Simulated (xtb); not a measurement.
# C2H5ClF2Si (SMILES FC[SiH](F)CCl) at GFN0-xTB

Aim: the vertical singlet–triplet gap of C2H5ClF2Si at GFN0-xTB, from 2 runs. 

The calculation is run with xtb 6.7.1.

19 further runs of the same task are left out: 19 set aside as unsound or not needed.

## Step 1: The molecule

The species is C2H5ClF2Si (11 atoms), meant as a singlet with charge 0. SMILES: `FC[SiH](F)CCl`. Geometry: relaxed at PBE0-D4/def2-TZVP. This is one conformer, not always the lowest.

Bond lengths: F1–C2 1.392 Å, C2–Si3 1.881 Å, Si3–F4 1.601 Å, Si3–C5 1.870 Å, C5–Cl6 1.788 Å, C2–H7 1.095 Å, C2–H8 1.095 Å, Si3–H9 1.481 Å, C5–H10 1.090 Å, C5–H11 1.090 Å. Some angles: F1–C2–Si3 109.8°, C2–Si3–F4 109.0°, C2–Si3–C5 109.9°, F4–Si3–C5 108.3°, Si3–C5–Cl6 106.1°, F1–C2–H7 108.3°, F1–C2–H8 108.4°, Si3–C2–H7 111.4°, Si3–C2–H8 110.9°, C2–Si3–H9 110.3°.

## Step 2: Energy and forces at GFN0-xTB

Contents of detailed.inp:

```
$chrg 0
$spin 0
$end
```

Contents of in.coord:

```
$coord angs
    -1.2192000    -1.2523000     1.2863000  F
    -1.4436000    -0.5807000     0.0875000  C
    -0.1459000     0.7614000    -0.1439000  Si
    -0.3707000     1.8995000     0.9595000  F
     1.5630000     0.0412000     0.0973000  C
     1.8101000    -1.1115000    -1.2471000  Cl
    -2.4544000    -0.1592000     0.1135000  H
    -1.4029000    -1.3087000    -0.7294000  H
    -0.2767000     1.3762000    -1.4854000  H
     1.6511000    -0.5113000     1.0327000  H
     2.3546000     0.7885000     0.0496000  H
$end
```

Launch:

```
$ xtb in.coord --input detailed.inp --gfn 0 --grad | tee out.txt
```

Standard output, shortened:

```text
* xtb version 6.7.1
[...]
          :  # basis functions                  46          :
[...]
          :  # electrons                        38          :
[...]
 Zeroth order Hamiltonian       ...        0 min,  0.001 sec ( 15.430%)
[...]
         ::                     SUMMARY                     ::
         :::::::::::::::::::::::::::::::::::::::::::::::::::::
         :: total energy             -20.837302265918 Eh    ::
         :: gradient norm              0.045837164323 Eh/a0 ::
         :: HOMO-LUMO gap              4.898709541842 eV    ::
         ::.................................................::
         :: H0 energy                -20.857589375266 Eh    ::
         :: repulsion energy           0.149068091696 Eh    ::
         :: electrostat energy        -0.112725313762 Eh    ::
         :: -> Gsolv                   0.000000000000 Eh    ::
         ::    -> Gsasa                0.000000000000 Eh    ::
         ::    -> Gshift               0.000000000000 Eh    ::
         :: dispersion energy         -0.003157703933 Eh    ::
         :: short-range corr.         -0.012897964653 Eh    ::
         :: add. restraining           0.000000000000 Eh    ::
         :: total charge               0.000000000000 e     ::
         :::::::::::::::::::::::::::::::::::::::::::::::::::::
[...]
        19        2.0000           -0.4118970             -11.2083 (HOMO)
        20                         -0.2318727              -6.3096 (LUMO)
[...]
     #   Z          covCN         q      C6AA      α(0)
     1   9          0.793    -0.200    11.279     3.869
     2   6          3.507    -0.169    28.159     7.910
     3  14          3.544     0.597   135.726    21.666
     4   9          0.705    -0.278    12.127     4.013
     5   6          3.615    -0.316    30.845     8.097
     6  17          1.046    -0.171   102.517    15.478
     7   1          0.924     0.125     1.576     1.963
     8   1          0.924     0.127     1.559     1.953
     9   1          0.913    -0.055     4.227     3.216
    10   1          0.925     0.179     1.214     1.723
    11   1          0.925     0.161     1.317     1.795
[...]
     #   Z sym  total        # sym  WBO       # sym  WBO       # sym  WBO
 ---------------------------------------------------------------------------
     1   9      0.998 --     2      0.895
     2   6      3.778 --     8      0.952     7      0.949     3      0.933
                             1      0.895
     3  14      3.996 --     4      1.047     2      0.933     5      0.925
                             9      0.884
     4   9      1.092 --     3      1.047
     5   6      3.848 --     6      0.975    11      0.951    10      0.951
                             3      0.925
     6  17      1.070 --     5      0.975
     7   1      1.006 --     2      0.949
     8   1      1.008 --     2      0.952
     9   1      0.925 --     3      0.884
    10   1      0.993 --     5      0.951
[...]
          | TOTAL ENERGY              -20.837302265918 Eh   |
          | GRADIENT NORM               0.045837164323 Eh/α |
          | HOMO-LUMO GAP               4.898709541842 eV   |
           -------------------------------------------------
[...]
```

Standard error:

```text
normal termination of xtb
```

Run time: 0.031 s. Hardware: 1 thread of Arm Neoverse N1, shared host.

## Step 3: The triplet at the same level

Contents of mol.xyz:

```xyz
11
start
F     -1.219200    -1.252300     1.286300
C     -1.443600    -0.580700     0.087500
Si    -0.145900     0.761400    -0.143900
F     -0.370700     1.899500     0.959500
C      1.563000     0.041200     0.097300
Cl     1.810100    -1.111500    -1.247100
H     -2.454400    -0.159200     0.113500
H     -1.402900    -1.308700    -0.729400
H     -0.276700     1.376200    -1.485400
H      1.651100    -0.511300     1.032700
H      2.354600     0.788500     0.049600
```

Launch:

```
$ xtb mol.xyz --json --grad --gfn 0 -u 2 > xtb.out
```

Standard output, shortened:

```text
* xtb version 6.7.1
[...]
          :  # basis functions                  46          :
[...]
          :  # electrons                        38          :
[...]
 Zeroth order Hamiltonian       ...        0 min,  0.001 sec ( 15.103%)
[...]
         ::                     SUMMARY                     ::
         :::::::::::::::::::::::::::::::::::::::::::::::::::::
         :: total energy             -20.657291652669 Eh    ::
         :: gradient norm              0.163172457126 Eh/a0 ::
         :: HOMO-LUMO gap              0.834482540526 eV    ::
         ::.................................................::
         :: H0 energy                -20.677578762017 Eh    ::
         :: repulsion energy           0.149068091696 Eh    ::
         :: electrostat energy        -0.112725313762 Eh    ::
         :: -> Gsolv                   0.000000000000 Eh    ::
         ::    -> Gsasa                0.000000000000 Eh    ::
         ::    -> Gshift               0.000000000000 Eh    ::
         :: dispersion energy         -0.003157703933 Eh    ::
         :: short-range corr.         -0.012897964653 Eh    ::
         :: add. restraining           0.000000000000 Eh    ::
         :: total charge               0.000000000000 e     ::
         :::::::::::::::::::::::::::::::::::::::::::::::::::::
[...]
        20        1.0000           -0.2318727              -6.3096 (HOMO)
        21                         -0.2012061              -5.4751 (LUMO)
[...]
     #   Z          covCN         q      C6AA      α(0)
     1   9          0.793    -0.200    11.279     3.869
     2   6          3.507    -0.169    28.159     7.910
     3  14          3.544     0.597   135.726    21.666
     4   9          0.705    -0.278    12.127     4.013
     5   6          3.615    -0.316    30.845     8.097
     6  17          1.046    -0.171   102.517    15.478
     7   1          0.924     0.125     1.576     1.963
     8   1          0.924     0.127     1.559     1.953
     9   1          0.913    -0.055     4.227     3.216
    10   1          0.925     0.179     1.214     1.723
    11   1          0.925     0.161     1.317     1.795
[...]
          | TOTAL ENERGY              -20.657291652669 Eh   |
          | GRADIENT NORM               0.163172457126 Eh/α |
          | HOMO-LUMO GAP               0.834482540526 eV   |
           -------------------------------------------------
[...]
```

Standard error:

```text
normal termination of xtb
```

Wall time 0.035 s (1 thread of Arm Neoverse N1, shared host).

## Step 4: Results

Level: GFN0-xTB.

| quantity | value |
| --- | --- |
| singlet: total energy | -20.83730 Eh |
| singlet: dipole moment | 1.67 D |
| singlet: HOMO energy | -11.21 eV |
| singlet: LUMO energy | -6.31 eV |
| singlet: HOMO–LUMO gap | 4.90 eV |
| singlet: dispersion energy | -8.29 kJ/mol |
| singlet: largest force on an atom | 1.337 eV/Å |
| singlet: mean polarisability (D4 model) | 71.7 bohr³ |
| triplet: total energy | -20.65729 Eh |
| triplet: dipole moment | 8.54 D |
| triplet: HOMO energy (partly filled) | -6.31 eV |
| triplet: LUMO energy | -5.48 eV |
| triplet: dispersion energy | -8.29 kJ/mol |
| triplet: largest force on an atom | 5.728 eV/Å |
| triplet: mean polarisability (D4 model) | 71.7 bohr³ |
| vertical energy of the triplet above the singlet | 4.898 eV |

In words: The method runs without spin polarisation, so open shells lack the exchange term that lowers high spin: such gaps come out too high and can have the wrong sign. The largest force (singlet) is 1.34 eV/Å: the shape isn't a stationary point for this species at this level. At this shape the triplet lies 4.90 eV (473 kJ/mol) above the singlet.
